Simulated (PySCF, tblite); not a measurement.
# C5H10BNS2: geometry, infrared bands and NMR shifts

Aim: predict the infrared bands and NMR shifts of C5H10BNS2 (`CC#CB(N)SCSC`).

Computed with tblite 0.8.0 and PySCF 2.14.0, with density-fitted response routines of our own, on a single molecule in the gas phase. Atoms count from 0, in the outputs and in this text.

## (1) Starting geometry

19 atoms, charge 0, multiplicity 1; geometry from: force field or distance geometry start.

Bonds of the start (Å): C0–C1 1.47, C1–C2 1.24, C2–B3 1.52, B3–N4 1.49, B3–S5 1.88, S5–C6 1.82, C6–S7 1.83, S7–C8 1.82, C0–H9 1.10, C0–H10 1.13, C0–H11 1.11, N4–H12 1.04, N4–H13 1.04, C6–H14 1.10, C6–H15 1.13, C8–H16 1.11, C8–H17 1.11, C8–H18 1.12.

## (2) Optimising the geometry with GFN2-xTB

What the job is given:

```
{"job": {"kind": "relax", "xc": "GFN2-xTB", "basis": "xTB"}, "charge": 0, "multiplicity": 1}
C     -4.358700    -0.144200     0.927600
C     -3.029400    -0.243500     0.318300
C     -1.897900    -0.361000    -0.163600
B     -0.514000    -0.499700    -0.774600
N     -0.326900    -0.455000    -2.249700
S      0.865700    -1.199400     0.297000
C      1.596900     0.074400     1.370000
S      2.502300     1.328900     0.383900
C      3.959600     0.584800    -0.414400
H     -4.918900     0.721700     0.558500
H     -4.975900    -1.070500     0.721400
H     -4.193100    -0.116500     2.024900
H     -1.184000    -0.848500    -2.693100
H      0.458300    -1.069300    -2.561900
H      2.359100    -0.421200     1.993100
H      0.807300     0.552900     2.016000
H      3.682900    -0.344500    -0.952300
H      4.435500     1.259100    -1.153400
H      4.721600     0.275800     0.344800
```

Started as:

```
$ OMP_NUM_THREADS=1 python probes_run.py task.json out
```

This one command runs all jobs of the session in turn.

Standard output:

```text
step      E/eV     max force
  0    -717.90693    2.961
  1    -718.12733    4.453
  2    -718.33804    1.731
  3    -718.47024    1.048
  4    -718.62301    0.800
  5    -718.67928    0.731
  6    -718.72638    0.493
  7    -718.75277    0.421
  8    -718.76698    0.247
  9    -718.77956    0.260
 10    -718.79214    0.242
 11    -718.80573    0.261
 12    -718.81679    0.279
 13    -718.82950    0.278
 14    -718.84427    0.276
 15    -718.85947    0.303
 16    -718.87075    0.216
 17    -718.87772    0.203
 18    -718.88361    0.174
 19    -718.89005    0.186
 20    -718.89604    0.201
 21    -718.90133    0.167
 22    -718.90652    0.172
 23    -718.91241    0.206
 24    -718.91828    0.211
 25    -718.92319    0.245
 26    -718.92745    0.211
 27    -718.93253    0.190
 28    -718.93817    0.186
 29    -718.94247    0.161
 30    -718.94520    0.141
 31    -718.94764    0.110
 32    -718.95050    0.140
 33    -718.95329    0.123
 34    -718.95519    0.113
 35    -718.95649    0.106
 36    -718.95799    0.114
 37    -718.96015    0.136
 38    -718.96233    0.108
 39    -718.96383    0.077
 40    -718.96484    0.085
 41    -718.96593    0.096
 42    -718.96743    0.122
 43    -718.96925    0.113
 44    -718.97108    0.100
 45    -718.97295    0.097
 46    -718.97513    0.109
 47    -718.97774    0.151
 48    -718.98064    0.176
 49    -718.98371    0.164
 50    -718.98689    0.132
 51    -718.99058    0.168
 52    -718.99535    0.182
 53    -719.00103    0.211
 54    -719.00656    0.215
 55    -719.01134    0.160
 56    -719.01524    0.173
 57    -719.01808    0.138
 58    -719.02008    0.118
 59    -719.02238    0.126
 60    -719.02537    0.162
 61    -719.02856    0.143
 62    -719.03114    0.146
 63    -719.03410    0.136
 64    -719.03747    0.170
 65    -719.04042    0.159
 66    -719.04300    0.135
 67    -719.04529    0.115
 68    -719.04742    0.106
 69    -719.04959    0.110
 70    -719.05205    0.139
 71    -719.05504    0.160
 72    -719.05805    0.149
 73    -719.06088    0.162
 74    -719.06332    0.134
 75    -719.06555    0.170
 76    -719.06788    0.164
 77    -719.07037    0.120
 78    -719.07309    0.127
 79    -719.07470    0.099
 80    -719.07662    0.116
 81    -719.07954    0.078
 82    -719.08129    0.085
 83    -719.08255    0.075
 84    -719.08339    0.072
 85    -719.08435    0.073
 86    -719.08577    0.092
 87    -719.08728    0.101
 88    -719.08897    0.091
 89    -719.09150    0.119
 90    -719.09591    0.134
 91    -719.10264    0.214
 92    -719.10943    0.221
 93    -719.11367    0.182
 94    -719.11607    0.162
 95    -719.11804    0.115
 96    -719.11984    0.079
 97    -719.12216    0.082
 98    -719.12317    0.099
 99    -719.12412    0.064
100    -719.12494    0.062
101    -719.12611    0.065
102    -719.12778    0.091
103    -719.13019    0.120
104    -719.13304    0.159
105    -719.13606    0.128
106    -719.13908    0.139
107    -719.14286    0.117
108    -719.14739    0.184
109    -719.15236    0.177
110    -719.15735    0.277
111    -719.16131    0.177
112    -719.16402    0.187
113    -719.16558    0.098
114    -719.16701    0.076
115    -719.16792    0.087
116    -719.16864    0.054
117    -719.16922    0.061
118    -719.16987    0.054
119    -719.17082    0.073
120    -719.17189    0.075
121    -719.17286    0.109
122    -719.17378    0.072
123    -719.17468    0.059
124    -719.17557    0.066
125    -719.17619    0.057
126    -719.17656    0.046
127    -719.17682    0.044
128    -719.17706    0.032
129    -719.17729    0.023
130    -719.17755    0.033
131    -719.17768    0.034
132    -719.17788    0.038
133    -719.17815    0.036
134    -719.17856    0.047
135    -719.17907    0.058
136    -719.17963    0.054
137    -719.18018    0.054
138    -719.18072    0.062
139    -719.18119    0.050
140    -719.18160    0.055
141    -719.18188    0.031
142    -719.18201    0.026
143    -719.18214    0.030
144    -719.18227    0.048
145    -719.18244    0.045
146    -719.18264    0.056
147    -719.18285    0.029
148    -719.18303    0.024
149    -719.18318    0.035
150    -719.18330    0.033
151    -719.18340    0.029
152    -719.18349    0.025
153    -719.18357    0.024
154    -719.18366    0.022
155    -719.18380    0.026
156    -719.18398    0.036
157    -719.18421    0.046
158    -719.18450    0.051
159    -719.18487    0.054
160    -719.18532    0.056
161    -719.18589    0.057
162    -719.18654    0.051
163    -719.18714    0.049
164    -719.18762    0.042
165    -719.18800    0.043
166    -719.18831    0.041
167    -719.18859    0.039
168    -719.18887    0.043
169    -719.18918    0.042
170    -719.18954    0.043
171    -719.18995    0.047
172    -719.19035    0.045
173    -719.19073    0.046
174    -719.19112    0.048
175    -719.19167    0.051
176    -719.19230    0.066
177    -719.19289    0.062
178    -719.19359    0.059
179    -719.19418    0.050
180    -719.19461    0.048
181    -719.19477    0.058
182    -719.19497    0.028
183    -719.19507    0.019
184    -719.19513    0.012
185    -719.19517    0.013
186    -719.19520    0.013
187    -719.19522    0.011
188    -719.19524    0.012
189    -719.19527    0.015
190    -719.19530    0.016
191    -719.19535    0.019
192    -719.19542    0.020
193    -719.19549    0.022
194    -719.19559    0.025
195    -719.19573    0.028
196    -719.19594    0.038
197    -719.19621    0.046
198    -719.19650    0.037
199    -719.19673    0.044
200    -719.19689    0.042
201    -719.19699    0.031
202    -719.19708    0.019
203    -719.19714    0.018
204    -719.19718    0.011
205    -719.19720    0.008
```

Along the way: (not every step is listed)

| step | energy from step 0 (eV) | largest force (eV/Å) |
| --- | --- | --- |
| 0 | 0.0000 | 2.9607 |
| 1 | -0.2204 | 4.4529 |
| 2 | -0.4311 | 1.7307 |
| 3 | -0.5633 | 1.0478 |
| 4 | -0.7161 | 0.8000 |
| 5 | -0.7723 | 0.7312 |
| 6 | -0.8194 | 0.4934 |
| 7 | -0.8458 | 0.4215 |
| 8 | -0.8601 | 0.2471 |
| 27 | -1.0256 | 0.1903 |
| 46 | -1.0682 | 0.1089 |
| 65 | -1.1335 | 0.1595 |
| 84 | -1.1765 | 0.0715 |
| 103 | -1.2233 | 0.1205 |
| 122 | -1.2668 | 0.0719 |
| 141 | -1.2749 | 0.0308 |
| 160 | -1.2784 | 0.0563 |
| 179 | -1.2872 | 0.0502 |
| 198 | -1.2896 | 0.0367 |
| 200 | -1.2900 | 0.0422 |
| 201 | -1.2901 | 0.0305 |
| 202 | -1.2902 | 0.0188 |
| 203 | -1.2902 | 0.0177 |
| 204 | -1.2903 | 0.0112 |
| 205 | -1.2903 | 0.0079 |

Distances of close pairs at the start and the end, largest changes first:

| bond | before (Å) | after (Å) | change (Å) |
| --- | --- | --- | --- |
| B3–N4 | 1.488 | 1.389 | -0.099 |
| B3–S5 | 1.882 | 1.831 | -0.051 |
| C0–H10 | 1.132 | 1.090 | -0.042 |
| C6–H15 | 1.127 | 1.087 | -0.040 |
| N4–H13 | 1.045 | 1.006 | -0.039 |
| N4–H12 | 1.042 | 1.005 | -0.037 |
| C8–H18 | 1.119 | 1.087 | -0.033 |
| C1–C2 | 1.235 | 1.206 | -0.029 |

The final coordinates are the input of the step that follows.

## (3) Harmonic vibrations with GFN2-xTB

What the job is given:

```
{"job": {"kind": "ir", "xc": "GFN2-xTB", "basis": "xTB"}, "charge": 0, "multiplicity": 1}
C     -3.038070     0.662798     1.175209
C     -2.130761     0.020277     0.254032
C     -1.387930    -0.514444    -0.531818
B     -0.356093    -1.150293    -1.428729
N     -0.623641    -1.511150    -2.742661
S      1.328251    -1.470401    -0.787425
C      1.221891    -0.860376     0.928448
S      1.249357     0.946971     1.099204
C      2.921792     1.247546     0.464768
H     -3.392591     1.602002     0.750582
H     -3.894515     0.017113     1.370801
H     -2.524691     0.871238     2.113843
H     -1.518614    -1.374937    -3.178999
H      0.059333    -1.931128    -3.349462
H      2.079712    -1.271132     1.457213
H      0.289821    -1.196665     1.374150
H      3.015307     0.760291    -0.502262
H      3.037313     2.320660     0.360372
H      3.654325     0.856043     1.165272
```

Standard output:

```text
mode    cm-1     km/mol
  1     -13.1      0.05
  2      32.6      0.26
  3      43.6      2.51
  4      59.4      2.42
  5      88.8      4.64
  6     131.2      2.07
  7     140.9      1.30
  8     157.8      5.12
  9     221.9      8.20
 10     279.9      1.09
 11     287.1      0.70
 12     320.1      1.48
 13     323.8      0.64
 14     409.7      1.09
 15     455.2     10.46
 16     514.7     15.07
 17     524.7     53.71
 18     562.5    158.62
 19     668.4      1.22
 20     691.9     13.27
 21     732.0      2.94
 22     739.8     12.58
 23     807.3      6.66
 24     950.5      5.96
 25     954.2     22.74
 26     964.1    156.93
 27    1013.9      7.12
 28    1022.8      4.88
 29    1108.8      3.08
 30    1157.0    112.98
 31    1180.0     31.87
 32    1313.9      0.30
 33    1368.8    134.69
 34    1380.3      9.58
 35    1388.7     20.89
 36    1444.3      7.85
 37    1448.4      2.12
 38    1448.6      7.17
 39    1452.4      5.29
 40    1522.8    165.04
 41    2331.5    176.11
 42    2991.8      5.09
 43    2998.1     24.44
 44    3001.9     19.96
 45    3008.2     20.68
 46    3017.5      2.09
 47    3020.3      3.94
 48    3024.0      7.11
 49    3066.9      4.09
 50    3499.1     10.18
 51    3538.0      0.92
```

Which atoms move in the most intense modes:

| cm⁻¹ | km/mol | atoms |
| --- | --- | --- |
| 525 | 53.7 | H12 55 %, B3 15 %, H13 15 %, C2 11 % |
| 562 | 158.6 | H13 71 %, N4 17 %, H12 10 % |
| 964 | 156.9 | B3 28 %, H12 15 %, H13 14 %, C0 13 % |
| 1157 | 113.0 | B3 28 %, C2 20 %, C1 15 %, C0 13 % |
| 1180 | 31.9 | H14 50 %, H15 38 % |
| 1369 | 134.7 | B3 44 % |
| 1523 | 165.0 | H12 38 %, H13 38 %, N4 18 % |
| 2332 | 176.1 | C1 52 %, C2 47 % |

## (4) NMR shieldings: PBE0/pcSseg-1

The job, as its differences from that of step 3:

```diff
@@ -1,2 +1,2 @@
-{"job": {"kind": "ir", "xc": "GFN2-xTB", "basis": "xTB"}, "charge": 0, "multiplicity": 1}
+{"job": {"kind": "nmr", "xc": "PBE0", "basis": "pcSseg-1"}, "charge": 0, "multiplicity": 1}
 C     -3.038070     0.662798     1.175209
```

With the program's defaults for keys left out, this is: GIAO PBE0/pcSseg-1 NMR shielding, non-relativistic, gas phase.

Standard output:

```text
coarse grid: 17032 points
cycle   1  E = -1071.7605693720  dE =  1.027e+00  |g| = 4.956e-01  |ddm| = 4.259e+00
cycle   2  E = -1071.7377358111  dE =  2.283e-02  |g| = 5.936e-01  |ddm| = 1.089e+00
cycle   3  E = -1071.8155046966  dE = -7.777e-02  |g| = 1.985e-01  |ddm| = 6.026e-01
cycle   4  E = -1071.8252742287  dE = -9.770e-03  |g| = 4.839e-02  |ddm| = 1.855e-01
cycle   5  E = -1071.8257482885  dE = -4.741e-04  |g| = 2.004e-02  |ddm| = 4.575e-02
cycle   6  E = -1071.8258425638  dE = -9.428e-05  |g| = 3.453e-03  |ddm| = 2.009e-02
cycle   7  E = -1071.8258453018  dE = -2.738e-06  |g| = 1.129e-03  |ddm| = 5.398e-03
final grid: 155456 points
cycle   8  E = -1071.8806682367  dE = -3.952e-05  |g| = 1.174e-02  |ddm| = 4.420e-02
cycle   9  E = -1071.8806489855  dE =  1.925e-05  |g| = 1.483e-02  |ddm| = 2.267e-02
cycle  10  E = -1071.8807010701  dE = -5.208e-05  |g| = 1.223e-03  |ddm| = 1.254e-02
cycle  11  E = -1071.8807014373  dE = -3.672e-07  |g| = 3.217e-04  |ddm| = 1.333e-03
cycle  12  E = -1071.8807014515  dE = -1.424e-08  |g| = 2.237e-04  |ddm| = 3.992e-04
cycle  13  E = -1071.8807014637  dE = -1.217e-08  |g| = 4.356e-05  |ddm| = 1.858e-04
cycle  14  E = -1071.8807014642  dE = -4.852e-10  |g| = 1.227e-05  |ddm| = 4.871e-05
converged SCF energy = -1071.8807014642

GIAO shielding tensors (ppm)
atom      isotropic    diamagn.    paramagn.     s11        s22        s33       span
  0 C      180.632     252.082     -71.449    172.504    173.882    195.510     23.006
  1 C       65.619     274.950    -209.331    -10.472     -9.050    216.380    226.852
  2 C      100.047     258.475    -158.429     10.512     16.261    273.366    262.854
  3 B       69.231     195.254    -126.024     35.867     62.269    109.556     73.689
  4 N      169.154     315.994    -146.839     81.650    209.906    215.907    134.257
  5 S      508.611    1059.718    -551.107    338.273    533.794    653.767    315.494
  6 C      138.338     254.376    -116.039    109.145    149.376    156.493     47.348
  7 S      494.922    1060.163    -565.241    340.659    442.862    701.245    360.586
  8 C      168.912     253.067     -84.155    152.336    166.321    188.080     35.745
  9 H       29.489      28.389       1.100     24.698     27.450     36.318     11.621
 10 H       29.581      25.715       3.865     24.515     27.411     36.816     12.301
 11 H       29.459      31.820      -2.361     23.704     29.440     35.232     11.527
 12 H       27.953      29.781      -1.828     22.189     25.059     36.612     14.423
 13 H       28.259      29.765      -1.506     22.300     26.674     35.802     13.502
 14 H       28.138      32.548      -4.410     20.993     27.962     35.460     14.467
 15 H       27.543      34.041      -6.498     23.241     26.112     33.276     10.035
 16 H       28.925      32.196      -3.271     22.854     30.121     33.800     10.946
 17 H       29.969      30.574      -0.605     24.776     26.808     38.322     13.547
 18 H       29.802      30.122      -0.320     24.416     26.912     38.078     13.661
```

It took 1.8 min on 1 thread of Arm Neoverse N1, shared host; peak memory 1.1 GiB.

The references, computed at this level on geometries of the same kind, shield at (ppm): 1H TMS 31.72, 13C TMS 186.9, 15N NH3 267.7, 11B BF3·OEt2 100.1, 33S CS2 504. Their shielding less the atom's gives the shift. The references are single molecules in the gas phase, so shifts against H2O, NH3, PH3, H3PO4 or CFCl3 are not on the usual liquid scales and can be off by tens of ppm. Atoms listed in one row are averaged.

| atoms | environment | σ (ppm) | δ (ppm) | δ scaled to CDCl3 |
| --- | --- | --- | --- | --- |
| C1 | alkyne carbon | 65.6 | 121.3 | 116.5 |
| C2 | alkyne carbon | 100.0 | 86.9 | 82.9 |
| C6 | sp3 CH2 bonded to 2 S | 138.3 | 48.6 | 36.7 |
| C8 | methyl carbon bonded to S | 168.9 | 18.0 | 11.3 |
| C0 | propargylic methyl carbon | 180.6 | 6.3 | 4.2 |
| H14, H15 | hydrogen on an sp3 CH2 bonded to 2 S | 27.84 | 3.88 | 3.76 |
| H12, H13 | hydrogen on a nitrogen bonded to B | 28.11 | 3.61 | – |
| H9, H10, H11 | hydrogen on a propargylic methyl carbon | 29.51 | 2.21 | 2.19 |
| H16, H17, H18 | hydrogen on a methyl carbon bonded to S | 29.57 | 2.15 | 2.13 |
| B3 | boron bonded to C, N, S | 69.2 | 30.8 | – |
| N4 | nitrogen bonded to B, 2 H | 169.2 | 98.6 | – |
| S7 | sulfide sulfur | 495 | 9 | – |
| S5 | sulfur bonded to C, B | 509 | -5 | – |

The scaled column applies a straight-line fit of computed shieldings to shifts measured in CDCl3, with any fitted terms for Cl, Br or S neighbours (root-mean-square error 0.16 ppm for H, 1.9 ppm for C).

The run also stored atomic charges by several schemes (e):

| atoms | Mulliken | IAO | Hirshfeld | ESP fit |
| --- | --- | --- | --- | --- |
| C0 | -0.16 | -0.44 | -0.09 | -0.57 |
| C1 | -0.23 | 0.00 | -0.02 | 0.35 |
| C2 | -0.23 | -0.19 | -0.15 | -0.58 |
| B3 | 0.44 | 0.10 | 0.12 | 0.67 |
| N4 | -0.44 | -0.54 | -0.24 | -1.01 |
| S5 | -0.21 | 0.02 | -0.06 | -0.27 |
| C6 | -0.41 | -0.43 | -0.08 | -0.47 |
| S7 | -0.03 | 0.09 | -0.01 | -0.15 |
| C8 | -0.38 | -0.51 | -0.13 | -0.27 |

Mayer bond orders: C0–C1 1.19, C1–C2 2.57, C2–B3 1.04, B3–N4 1.35, B3–S5 0.98, S5–C6 0.98, C6–S7 1.00, S7–C8 1.00.

Orbitals, density, ELF and potential are computed afterwards from the orbital file.

Frontier orbitals at PBE0/pcSseg-1, with the share of their density that lies nearest to each atom:

| orbital | energy (eV) | lies on |
| --- | --- | --- |
| HOMO | -6.14 | S7 71 %; S5 11 % |
| LUMO | -0.29 | B3 31 %; C1 24 %; C2 14 % |

ELF in a plane through or near 9 of the atoms.

Ten even steps from ' ' (0.00) to '@' (0.99):
```
                                                        
                                                        
                                                        
                                                        
                  ..--::..        ::##**..              
                ..**%%%%**--    ..@@@@@@##..            
        ::==..  ::%%@@@@@@**      %%@@@@**==++--        
      --@@@@@@==--##::::**##      ..**----##@@%%--      
      ++@@@@@@##**##..::**++  ..++**%%@@****%%##::      
        ::==++++==..==++==..  **%%##--++++..            
          ..**##--    ..    --**::::%%##++::            
            ..    ==%%####++++@@%%++****==::            
              ..++%%@@%%%%##::--==--......              
              ..++##%%**--::**%%##::                    
                  ::..    ::**::==%%##--                
                        ::@@@@%%**####--                
                        ==@@@@##..                      
                            ..                          
                                                        
                                                        
```
The map spans 12.8 Å across and 12.8 Å up, centred on the molecule. Atoms in the plane (x, y in Å): C0 (2.9, 1.6), C1 (2.1, 0.5), C2 (1.4, -0.6), B3 (0.5, -1.7), N4 (0.9, -3.0), S7 (-1.4, 1.4), H11 (2.3, 2.5), H13 (0.2, -3.8), H18 (-3.8, 1.2).

On the surface of density 0.002 e/bohr³ the electrostatic potential runs from -1.32 V near S7 to 1.64 V near H12.

## (5) Summary of results

| quantity | value |
| --- | --- |
| strongest single infrared mode (GFN2-xTB) | 2332 cm⁻¹, 176 km/mol |
| zero-point energy (GFN2-xTB) | 89.8 kcal/mol |
| 13C shifts against TMS (PBE0/pcSseg-1) | 121.3, 86.9, 48.6, 18.0, 6.3 ppm |
| 1H shifts against TMS (PBE0/pcSseg-1, means over atoms taken as alike) | 3.88, 3.61, 2.21, 2.15 ppm |
| 11B shifts against BF3·OEt2 (PBE0/pcSseg-1) | 30.8 ppm |
| 15N shifts against NH3 (PBE0/pcSseg-1) | 98.6 ppm |
| 33S shifts against CS2 (PBE0/pcSseg-1) | 9, -5 ppm |
| surface potential, least and greatest | -1.32 V and 1.64 V |

**Reading.** Over 205 steps the energy fell by 1.290 eV; of the close pairs, B3–N4 changed most, 1.488 to 1.389 Å. The lowest mode is slightly imaginary (13i cm⁻¹), a soft motion within the noise of the Hessian, so the minimum is not strictly shown. The strongest single mode, at 2332 cm⁻¹, moves mainly C1 and C2. GFN2-xTB is a fitted tight-binding method: band positions and strengths are rough. Its intensities can rank the bands wrongly. At PBE0/pcSseg-1: The widest tensor belongs to S7: span 361 ppm, with a paramagnetic part of -565 ppm.
